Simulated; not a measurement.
# Li5Ge: a trial structure relaxed, part 2 of 2

Where does this trial cell of Li5Ge go when cell and atoms are let free?

DFT PBE, scalar-relativistic, plane waves, PAW. The steps go on from the part before.

**4. Full relaxation**

The end of the coarse run is made exact in the group found at a tolerance of 0.06 Å and reduced to its primitive cell.

Contents of input.yaml:

```yaml
crystal:
  lattice:
    - [-3.9523826203, 3.9523826203, 2.4853002993]
    - [3.9523826203, -3.9523826203, 2.4853002993]
    - [3.9523826203, 3.9523826203, -2.4853002993]
  atoms:
    - { symbol: Li, position: [0.0, 0.6923661659, 0.6923661659] }
    - { symbol: Li, position: [0.0, 0.3076338341, 0.3076338341] }
    - { symbol: Li, position: [0.6923661659, 0.0, 0.6923661659] }
    - { symbol: Li, position: [0.3076338341, 0.0, 0.3076338341] }
    - { symbol: Li, position: [0.5, 0.5, 0.0] }
    - { symbol: Ge, position: [0.0, 0.0, 0.0] }
basis:
  ecutwfc: 420
kpoints:
  mp_grid: { grid: [10, 10, 10] }
hamiltonian:
  xc: pbe
scf:
  occupations: { method: gaussian, width: 0.1 }
output:
  forces: true
  stress: true
  eigenvalues: true
relax:
  adjacent_minimum: "off"
  f_tol: 0.01
  max_steps: 80
  cell: { stress_tol: 0.05 }
```

Launch:

```sh
$ dft run input.yaml --threads 1 --pin off --max-ram 2048MiB --backend cpu --events-out ev --progress --plain --runs-dir out
```

What it wrote:

```text
Warning: RAYON_NUM_THREADS=1 ignored (pool sized by the plan → 1); use --threads N
Engine: dft, aarch64-unknown-linux-gnu
Pseudopotentials: kind: paw
Pseudopotential: Li, paw, valence charge 3, recommended cutoff 420 eV (normal), Li.paw
Pseudopotential: Ge, paw, valence charge 14, recommended cutoff 420 eV (normal), Ge.paw
Functional definition: PBE
  parameter kappa = 0.804
  parameter beta = 0.06672455060314922
  exchange = pbe_x(kappa = kappa, mu = beta*pi^2/3)
  correlation = pbe_c(beta = beta)
Crystal: 6 atoms, lattice volume = 155.295 Å³
Basis set: ecut = 420 eV, 3061 PW (Γ), exchange–correlation on 90×90×90 points (8 copies of the dense FFT grid, shifted against one another)
Bands: 21, of which v1, the nominal top of the filled ones, is band 15 counted from 1 (14 counted from 0)
Symmetry: 16 space group operations
Space group: I4/mmm (ITA 139), of the structure as read, at distance tolerance 5.4e-5 Å
k-points: 102 of 1000
Non-local potential: Li, projectors of the file, l = 0: 3, l = 1: 2, l = 2: 1
Non-local potential: Ge, projectors of the file, l = 0: 2, l = 1: 2, l = 2: 3, l = 3: 1
PAW form: soft (Blöchl's): semilocal exchange-correlation on the pseudo side does not see the compensation charge
PAW one-centre angular grid: Li, 110 points (default); XC on 64 Gauss nodes
PAW one-centre angular grid: Ge, 590 points (default); XC on 64 Gauss nodes
Initial density: superposition of atomic densities (neutral atoms: chi_scale 0, normalization atom), corrected by the library's trained network
Initial wavefunctions: pseudopotential atomic-orbital guess
Functional: x = pbe(κ = 0.804, μ = 0.2195149727645171), c = pbe(β = 0.06672455060314922)
SCF iter   1: F=—  HF=-5317.894818 eV  |F-HF|=—  |Δ(HF+E_count)|=         —  Δρ=1.85e-3  dr2=1.30e-2  ethr=1.77e-3  ⟨swp⟩=6.5  Hψ=10461  notcnv=0
preconditioner: auto → Kerker (q_TF=auto, 2.063 Å⁻¹)  [metal: Δε(μ)=0.005 eV  Ē_g=5.261 eV  σ=0.100 eV  W_gap=0.03  n_scr=16 (ndim 8)  ℏωp=8.9 eV  f_vac=0.000  D(μ)=4.89/eV (n_scr^D=36)]
SCF iter   2: F=—  HF=-5317.893219 eV  |F-HF|=—  |Δ(HF+E_count)|=   1.60e-3  Δρ=1.17e-3  dr2=5.92e-3  ethr=4.48e-5  ⟨swp⟩=1.0  Hψ=2958  notcnv=0
SCF iter   3: F=—  HF=-5317.893027 eV  |F-HF|=—  |Δ(HF+E_count)|=   1.92e-4  Δρ=4.03e-4  dr2=7.57e-4  ethr=2.04e-5  ⟨swp⟩=2.0  Hψ=2410  notcnv=0
SCF iter   4: F=—  HF=-5317.893116 eV  |F-HF|=—  |Δ(HF+E_count)|=   8.86e-5  Δρ=3.05e-4  dr2=1.83e-4  ethr=2.61e-6  ⟨swp⟩=2.0  Hψ=2729  notcnv=0
SCF iter   5: F=—  HF=-5317.892969 eV  |F-HF|=—  |Δ(HF+E_count)|=   1.47e-4  Δρ=8.35e-5  dr2=2.06e-5  ethr=6.32e-7  ⟨swp⟩=2.0  Hψ=2947  notcnv=0
SCF iter   6: F=—  HF=-5317.892956 eV  |F-HF|=—  |Δ(HF+E_count)|=   1.30e-5  Δρ=2.56e-5  dr2=1.34e-6  ethr=7.11e-8  ⟨swp⟩=2.0  Hψ=2434  notcnv=0
SCF iter   7: F=-5317.892956 eV  HF=-5317.892956 eV  |F-HF|=3.72e-8  |Δ(HF+E_count)|=   4.71e-7  Δρ=5.35e-6  dr2=7.38e-8  ethr=3.45e-10  ⟨swp⟩=6.5  Hψ=9476  notcnv=0
SCF 1 converged in 7 iterations: F = -5317.892956 eV  dr2 = 7.38e-8
relax step   1: F+E_penalty+E_count = -5317.89295638 eV  Δ(F+E_penalty+E_count) = +0.000e0 eV  max|allowed force component| = 2.580e-2 eV/Å  Δτ_max = 0.0000 Å  P = +0.237 GPa  Ω = 155.295 Å³  (7 SCF iters, dr2 threshold 1.00e-7 eV, accepted)
Crystal: 6 atoms, lattice volume = 157.289 Å³
Basis set: ecut = 420 eV, 3093 PW (Γ), exchange–correlation on 90×90×90 points (8 copies of the dense FFT grid, shifted against one another)
Initial density: handed on by an earlier stage of this run
Initial wavefunctions: those handed on with the density
iter 1 solved again at ethr=4.01e-7 eV; its pass at ethr=3.10e-3 eV (dr2=1.16e-4 eV) is discarded
SCF iter   1: F=—  HF=-5317.894889 eV  |F-HF|=—  |Δ(HF+E_count)|=         —  Δρ=2.33e-4  dr2=1.63e-4  ethr=4.01e-7  ⟨swp⟩=2.0  Hψ=11684  notcnv=0
preconditioner: auto → Kerker (q_TF=auto, 2.058 Å⁻¹)  [metal: Δε(μ)=0.004 eV  Ē_g=5.245 eV  σ=0.100 eV  W_gap=0.02  n_scr=16 (ndim 8)  ℏωp=8.9 eV  f_vac=0.000  D(μ)=4.83/eV (n_scr^D=36)]
SCF iter   2: F=—  HF=-5317.894851 eV  |F-HF|=—  |Δ(HF+E_count)|=   3.81e-5  Δρ=1.36e-4  dr2=4.80e-5  ethr=4.01e-7  ⟨swp⟩=2.3  Hψ=3045  notcnv=0
SCF iter   3: F=—  HF=-5317.894848 eV  |F-HF|=—  |Δ(HF+E_count)|=   2.76e-6  Δρ=5.76e-5  dr2=1.16e-5  ethr=1.66e-7  ⟨swp⟩=2.1  Hψ=3048  notcnv=0
SCF iter   4: F=—  HF=-5317.894849 eV  |F-HF|=—  |Δ(HF+E_count)|=   5.11e-7  Δρ=3.29e-5  dr2=2.75e-6  ethr=4.01e-8  ⟨swp⟩=2.0  Hψ=2754  notcnv=0
SCF iter   5: F=—  HF=-5317.894848 eV  |F-HF|=—  |Δ(HF+E_count)|=   6.04e-7  Δρ=1.03e-5  dr2=3.03e-7  ethr=9.47e-9  ⟨swp⟩=2.0  Hψ=3103  notcnv=0
SCF iter   6: F=-5317.894848 eV  HF=-5317.894848 eV  |F-HF|=6.60e-10  |Δ(HF+E_count)|=   7.15e-8  Δρ=1.64e-6  dr2=8.75e-9  ethr=7.87e-10  ⟨swp⟩=4.1  Hψ=6007  notcnv=0
SCF 2 converged in 6 iterations: F = -5317.894848 eV  dr2 = 8.75e-9
relax step   2: F+E_penalty+E_count = -5317.89484840 eV  Δ(F+E_penalty+E_count) = -1.892e-3 eV  max|allowed force component| = 1.112e-2 eV/Å  Δτ_max = 0.0043 Å  P = +0.071 GPa  Ω = 157.289 Å³  energy of the carried Pulay correction = -4.712e-5 eV  (6 SCF iters, dr2 threshold 2.28e-7 eV, accepted)
Crystal: 6 atoms, lattice volume = 158.020 Å³
Basis set: ecut = 420 eV, 3125 PW (Γ), exchange–correlation on 90×90×90 points (8 copies of the dense FFT grid, shifted against one another)
iter 1 solved again at ethr=7.14e-7 eV; its pass at ethr=3.10e-3 eV (dr2=2.07e-4 eV) is discarded
SCF iter   1: F=—  HF=-5317.895127 eV  |F-HF|=—  |Δ(HF+E_count)|=         —  Δρ=1.74e-4  dr2=2.05e-4  ethr=7.14e-7  ⟨swp⟩=2.3  Hψ=11222  notcnv=0
preconditioner: auto → Kerker (q_TF=auto, 2.057 Å⁻¹)  [metal: Δε(μ)=0.026 eV  Ē_g=5.227 eV  σ=0.100 eV  W_gap=0.14  n_scr=16 (ndim 8)  ℏωp=8.9 eV  f_vac=0.000  D(μ)=4.85/eV (n_scr^D=36)]
SCF iter   2: F=—  HF=-5317.895097 eV  |F-HF|=—  |Δ(HF+E_count)|=   3.03e-5  Δρ=9.04e-5  dr2=4.79e-5  ethr=7.05e-7  ⟨swp⟩=1.0  Hψ=2142  notcnv=0
SCF iter   3: F=—  HF=-5317.895073 eV  |F-HF|=—  |Δ(HF+E_count)|=   2.32e-5  Δρ=2.63e-5  dr2=2.51e-6  ethr=1.65e-7  ⟨swp⟩=1.0  Hψ=2146  notcnv=0
SCF iter   4: F=—  HF=-5317.895061 eV  |F-HF|=—  |Δ(HF+E_count)|=   1.24e-5  Δρ=1.53e-5  dr2=4.52e-7  ethr=8.65e-9  ⟨swp⟩=2.0  Hψ=2979  notcnv=0
SCF iter   5: F=—  HF=-5317.895061 eV  |F-HF|=—  |Δ(HF+E_count)|=   2.11e-7  Δρ=5.07e-6  dr2=5.61e-8  ethr=1.56e-9  ⟨swp⟩=2.0  Hψ=3098  notcnv=0
SCF iter   6: F=-5317.895061 eV  HF=-5317.895061 eV  |F-HF|=3.18e-9  |Δ(HF+E_count)|=   3.12e-8  Δρ=1.31e-6  dr2=4.52e-9  ethr=9.34e-11  ⟨swp⟩=4.0  Hψ=6234  notcnv=0
SCF 3 converged in 6 iterations: F = -5317.895061 eV  dr2 = 4.52e-9
relax step   3: F+E_penalty+E_count = -5317.89506067 eV  Δ(F+E_penalty+E_count) = -2.123e-4 eV  max|allowed force component| = 5.675e-3 eV/Å  Δτ_max = 0.0006 Å  P = -0.005 GPa  Ω = 158.020 Å³  energy of the carried Pulay correction = -6.424e-5 eV  (6 SCF iters, dr2 threshold 2.71e-8 eV, accepted)
Initial wavefunctions: pseudopotential atomic-orbital guess (no wavefunctions were taken with the density)
iter 1 solved again at ethr=9.72e-8 eV; its pass at ethr=3.10e-3 eV (dr2=2.82e-5 eV) is discarded
SCF iter   1: F=—  HF=-5317.891239 eV  |F-HF|=—  |Δ(HF+E_count)|=         —  Δρ=3.05e-4  dr2=1.03e-5  ethr=9.72e-8  ⟨swp⟩=2.4  Hψ=15004  notcnv=0
preconditioner: auto → Kerker (q_TF=auto, 2.057 Å⁻¹)  [metal: Δε(μ)=0.025 eV  Ē_g=5.231 eV  σ=0.100 eV  W_gap=0.14  n_scr=16 (ndim 8)  ℏωp=8.9 eV  f_vac=0.000  D(μ)=4.84/eV (n_scr^D=36)]
SCF iter   2: F=—  HF=-5317.894218 eV  |F-HF|=—  |Δ(HF+E_count)|=   2.98e-3  Δρ=1.54e-4  dr2=1.38e-6  ethr=3.55e-8  ⟨swp⟩=2.0  Hψ=2518  notcnv=0
SCF iter   3: F=—  HF=-5317.894938 eV  |F-HF|=—  |Δ(HF+E_count)|=   7.20e-4  Δρ=7.03e-5  dr2=6.96e-7  ethr=4.77e-9  ⟨swp⟩=2.0  Hψ=2509  notcnv=0
SCF iter   4: F=—  HF=-5317.895122 eV  |F-HF|=—  |Δ(HF+E_count)|=   1.84e-4  Δρ=6.71e-6  dr2=6.40e-8  ethr=2.40e-9  ⟨swp⟩=3.0  Hψ=3214  notcnv=0
SCF iter   5: F=—  HF=-5317.895123 eV  |F-HF|=—  |Δ(HF+E_count)|=   8.18e-7  Δρ=2.63e-6  dr2=1.84e-8  ethr=2.21e-10  ⟨swp⟩=2.0  Hψ=3042  notcnv=0
SCF iter   6: F=—  HF=-5317.895123 eV  |F-HF|=—  |Δ(HF+E_count)|=   1.20e-7  Δρ=6.02e-7  dr2=1.67e-9  ethr=6.34e-11  ⟨swp⟩=2.0  Hψ=2468  notcnv=0
SCF iter   7: F=—  HF=-5317.895123 eV  |F-HF|=—  |Δ(HF+E_count)|=  7.82e-11  Δρ=1.58e-7  dr2=1.27e-10  ethr=5.77e-12  ⟨swp⟩=2.0  Hψ=2388  notcnv=0
SCF iter   8: F=-5317.895123 eV  HF=-5317.895123 eV  |F-HF|=0.00e0  |Δ(HF+E_count)|=  2.73e-12  Δρ=3.19e-8  dr2=3.56e-12  ethr=1.00e-12  ⟨swp⟩=4.0  Hψ=6079  notcnv=0
SCF 4 converged in 8 iterations: F = -5317.895123 eV  dr2 = 3.56e-12
relax step   4: F+E_penalty+E_count = -5317.89512320 eV  Δ(F+E_penalty+E_count) = -6.253e-5 eV  max|allowed force component| = 5.681e-3 eV/Å  Δτ_max = 0.0000 Å  P = -0.005 GPa  Ω = 158.020 Å³  stress off target by 6.51e-3 GPa  SCF on the basis re-selected at this cell (its energy is not comparable with the rows above)  (8 SCF iters)
basis re-selected at this cell: Δ(F+E_penalty+E_count) = -6.253e-5 eV, ΔP = +0.000 GPa vs the last step (what re-selecting the basis moved, of the pressure what is left beyond the Pulay correction that the steps carried, after the strain that the cell walked since its last selection, with what the two solves' SCF thresholds leave and, on support functions, any second-order correction that the steps lacked; it is no measure of the basis error at this ecutwfc). This SCF's stress stands 6.51e-3 GPa from its target on what of the cell is left free (relax.cell.stress_tol is 5.00e-2 GPa) and its largest allowed force component is 5.68e-3 eV/Å (relax.f_tol is 1.00e-2 eV/Å): within both
SCF converged after 8 iterations
Free energy (F): -5317.895123 eV
Harris-Foulkes:  -5317.895123 eV  (|F-HF|=0.00e0)
Internal energy: -5317.870903 eV  (E = F + TS)
E sigma→0 (E₀):  -5317.883013 eV
Entropy (-TS):   -0.024220 eV (-4.037 meV/atom)
Fermi energy:    0.756334 eV
--- Per-component energies (eV) ---
  E_band       = -692.208527
  E_kinetic    = 216.832697
  E_local      = -4099.802708  (includes V_loc(G=0)·N_el)
  E_nonlocal   = 251.031480
  E_hartree    = 1721.314436
  E_xc         = -125.438204
  E_vxc        = -128.716707  (∫ρ·V_xc dr)
  E_paw        = -2123.668794  (= ΣΔE_a)
  E_vpaw       = -374.182579  (= ΣTr[D̂ρ^β])
  E_aug_tail   = 0.000481  (compensation charges beyond the density's cutoff)
  E_ewald      = -1158.140291
  E_smearing   = -0.024220  (= −TS)
  E_closure    = 0.000000  (closes the sum)
  Σ components = -5317.895123   (vs F -5317.895123, Δ=0.00e0)
--- Forces (eV/Å), atoms counted from 1 ---
  atom   1  Li     0.00568074     0.00000000    -0.00000000
  atom   2  Li    -0.00568074     0.00000000     0.00000000
  atom   3  Li    -0.00000000     0.00568074     0.00000000
  atom   4  Li     0.00000000    -0.00568074    -0.00000000
  atom   5  Li     0.00000000     0.00000000    -0.00000000
  atom   6  Ge     0.00000000     0.00000000     0.00000000
  max |Σ_I F_I| component: 1.73e-18 eV/Å
--- Stress (GPa, compression-positive) ---
       -0.006508       0.000000       0.000000
        0.000000      -0.006508      -0.000000
        0.000000      -0.000000      -0.001624
  P = ⅓ Tr σ = -0.0049 GPa (-0.049 kbar)
--- Band table (eV; the first three rows and the last of 102) ---
  k-point 0: bands = ["-45.7356", "-45.7296", "-45.7296", "-45.7294", "-45.0055", "-22.2920", "-22.2893", "-22.2685", "-22.2680", "-22.2680", "-6.4418", "-0.7354", "0.2718", "0.2718", "0.6659", "2.2010", "3.8872", "3.9372", "3.9372", "4.4660", "5.0682"]
  k-point 1: bands = ["-45.7355", "-45.7297", "-45.7296", "-45.7293", "-45.0055", "-22.2920", "-22.2893", "-22.2685", "-22.2680", "-22.2680", "-6.4366", "-0.8009", "0.2759", "0.2796", "0.6512", "2.2937", "3.6114", "3.7750", "3.9301", "4.9365", "5.1609"]
  k-point 2: bands = ["-45.7354", "-45.7298", "-45.7298", "-45.7291", "-45.0055", "-22.2920", "-22.2893", "-22.2685", "-22.2680", "-22.2680", "-6.4230", "-0.9656", "0.2868", "0.3406", "0.6140", "2.2894", "3.5365", "3.5661", "3.9100", "5.1284", "5.4300"]
  k-point 101: bands = ["-45.7341", "-45.7309", "-45.7296", "-45.7296", "-45.0055", "-22.2920", "-22.2893", "-22.2684", "-22.2680", "-22.2680", "-6.3346", "-0.8354", "-0.8354", "-0.1677", "0.2835", "3.7535", "3.9656", "3.9656", "4.0926", "6.3335", "6.3335"]
--- Relaxed structure (3 steps of the walk, 3 accepted, 1 SCFs on fresh bases) ---
  F+E_penalty+E_count = -5317.89512320 eV   max|allowed force component| = 5.681e-3 eV/Å   (the final SCF, on the basis selected at the relaxed cell)
  cell:  # Å, volume = 158.0198 Å³
    - [-3.9833607926115833, 3.9833607926115833, 2.4897300854424245]
    - [3.9833607926115833, -3.9833607926115833, 2.4897300854424245]
    - [3.9833607926115833, 3.9833607926115833, -2.4897300854424245]
  atoms:
    - { symbol: Li, position: [-2.057370724149181e-20, 0.6928361824129764, 0.6928361824129764] }
    - { symbol: Li, position: [-2.0573707241491818e-20, 0.3071638175870236, 0.3071638175870236] }
    - { symbol: Li, position: [0.6928361824129764, -1.6001772298938554e-20, 0.6928361824129764] }
    - { symbol: Li, position: [0.3071638175870236, -1.6001772298938488e-20, 0.3071638175870236] }
    - { symbol: Li, position: [0.5, 0.5, -3.6575479540429846e-20] }
    - { symbol: Ge, position: [-2.0573707241491936e-20, -1.6001772298937955e-20, -3.657547954042982e-20] }
```

Run time: 2.5 min. Hardware: 1 thread of Arm Neoverse N1, shared host; peak memory 0.64 GiB.

Step by step:

```csv
step,energy from step 1 (eV/cell),largest force component (eV/Å),pressure (GPa),volume (Å³)
1,0.0000,0.0258,0.24,155.29
2,-0.0019,0.0111,0.07,157.29
3,-0.0021,0.0057,0.00,158.02
4,-0.0022,0.0057,0.00,158.02
```

Step 1 is the start. Step 4 repeats the geometry before it on a plane-wave basis chosen anew for that cell, so its energy need not be comparable with the rows above.

Lengths and angles in the start's conventional setting:

|  | before | after | change |
| --- | --- | --- | --- |
| a (Å) | 7.905 | 7.967 | +0.8 % |
| b (Å) | 7.905 | 7.967 | +0.8 % |
| c (Å) | 4.971 | 4.979 | +0.2 % |
| volume (Å³/atom) | 25.88 | 26.34 | +1.8 % |
| shortest distance (Å) | 2.432 | 2.447 | +0.6 % |
| space group (0.01 Å) | I4/mmm | I4/mmm | same |

Forces and stress were held to the start's 16 operations: a distortion of lower symmetry was not tested.

**5. Changing settings: xc_grid 3, preconditioner kerker**

Contents of input.yaml:

```yaml
crystal:
  lattice:
    - [-3.9833607926, 3.9833607926, 2.4897300854]
    - [3.9833607926, -3.9833607926, 2.4897300854]
    - [3.9833607926, 3.9833607926, -2.4897300854]
  atoms:
    - { symbol: Li, position: [0.0, 0.6928361824, 0.6928361824] }
    - { symbol: Li, position: [0.0, 0.3071638176, 0.3071638176] }
    - { symbol: Li, position: [0.6928361824, 0.0, 0.6928361824] }
    - { symbol: Li, position: [0.3071638176, 0.0, 0.3071638176] }
    - { symbol: Li, position: [0.5, 0.5, 0.0] }
    - { symbol: Ge, position: [0.0, 0.0, 0.0] }
basis:
  ecutwfc: 420
  xc_grid: 3
kpoints:
  mp_grid: { grid: [10, 10, 10] }
hamiltonian:
  xc: pbe
scf:
  occupations: { method: gaussian, width: 0.1 }
  mixing: { preconditioner: kerker }
output:
  forces: true
  eigenvalues: true
  stress: true
```

Launch:

```sh
$ dft run input.yaml --threads 1 --pin off --max-ram 2048MiB --backend cpu --events-out ev --progress --plain --runs-dir out
```

What it wrote, cut to the lines that bear on the results:

```text
Warning: RAYON_NUM_THREADS=1 ignored (pool sized by the plan → 1); use --threads N
[...]
[... 4 set-up lines as earlier in the session ...]
[...]
Crystal: 6 atoms, lattice volume = 158.020 Å³
Basis set: ecut = 420 eV, 3125 PW (Γ), exchange–correlation on 135×135×135 points (27 copies of the dense FFT grid, shifted against one another)
Bands: 21, of which v1, the nominal top of the filled ones, is band 15 counted from 1 (14 counted from 0)
[... 2 set-up lines as earlier in the session ...]
k-points: 102 of 1000
[...]
SCF iter   1: F=—  HF=-5317.896669 eV  |F-HF|=—  |Δ(HF+E_count)|=         —  Δρ=1.75e-3  dr2=1.18e-2  ethr=1.77e-3  ⟨swp⟩=6.4  Hψ=10429  notcnv=0
[...]
SCF iter   7: F=-5317.895125 eV  HF=-5317.895125 eV  |F-HF|=3.52e-8  |Δ(HF+E_count)|=   4.36e-7  Δρ=4.12e-6  dr2=3.97e-8  ethr=3.45e-10  ⟨swp⟩=6.3  Hψ=9400  notcnv=0
[...]
SCF converged after 7 iterations
Free energy (F): -5317.895125 eV
[...]
E sigma→0 (E₀):  -5317.883015 eV
Entropy (-TS):   -0.024220 eV (-4.037 meV/atom)
Fermi energy:    0.756339 eV
[...]
--- Forces (eV/Å), atoms counted from 1 ---
  atom   1  Li     0.00566109     0.00000000     0.00000000
  atom   2  Li    -0.00566109     0.00000000     0.00000000
  atom   3  Li     0.00000000     0.00566109     0.00000000
  atom   4  Li     0.00000000    -0.00566109     0.00000000
  atom   5  Li     0.00000000     0.00000000     0.00000000
  atom   6  Ge    -0.00000000     0.00000000     0.00000000
[...]
--- Stress (GPa, compression-positive) ---
       -0.006610       0.000000       0.000000
        0.000000      -0.006610      -0.000000
        0.000000       0.000000      -0.001569
  P = ⅓ Tr σ = -0.0049 GPa (-0.049 kbar)
--- Band table (eV; the first three rows and the last of 102) ---
[... band rows left out ...]
[...]
```

It took 33 s on 1 thread of Arm Neoverse N1, shared host; peak memory 0.66 GiB.

```
    run     ending  energy change  pressure (GPa)  gap (eV)  force (eV/Å)  cycles     time
 step 4  converged              0             0.0      0.00          0.01       -  2.5 min
variant  converged   0.0 meV/atom             0.0      0.00          0.01       7     33 s
```

Changing the numerical grids and mixing hardly moves the energy: 0.0 meV/atom.

**6. What came out**

The summary covers parts 1 to 2. Changes of volume or cell count from the first structure of part 1.

```
                              quantity                                                                      value
symmetry at the end (tolerance 0.05 Å)                                               space group I4/mmm (No. 139)
                     conventional cell  a = 7.967 Å, b = 7.967 Å, c = 4.979 Å, α = 90.00°, β = 90.00°, γ = 90.00°
                                volume                                                              26.34 Å³/atom
              energy over the elements                                                              +0.09 eV/atom
                       gap on the mesh                                                               none (metal)
```

The space group I4/mmm (No. 139) is kept, and the volume per atom grows by 102.2 % from the first guess. With a positive formation energy it can't be a ground state. No finished test with a distortion of lower symmetry is shown, so the end may be a saddle point.
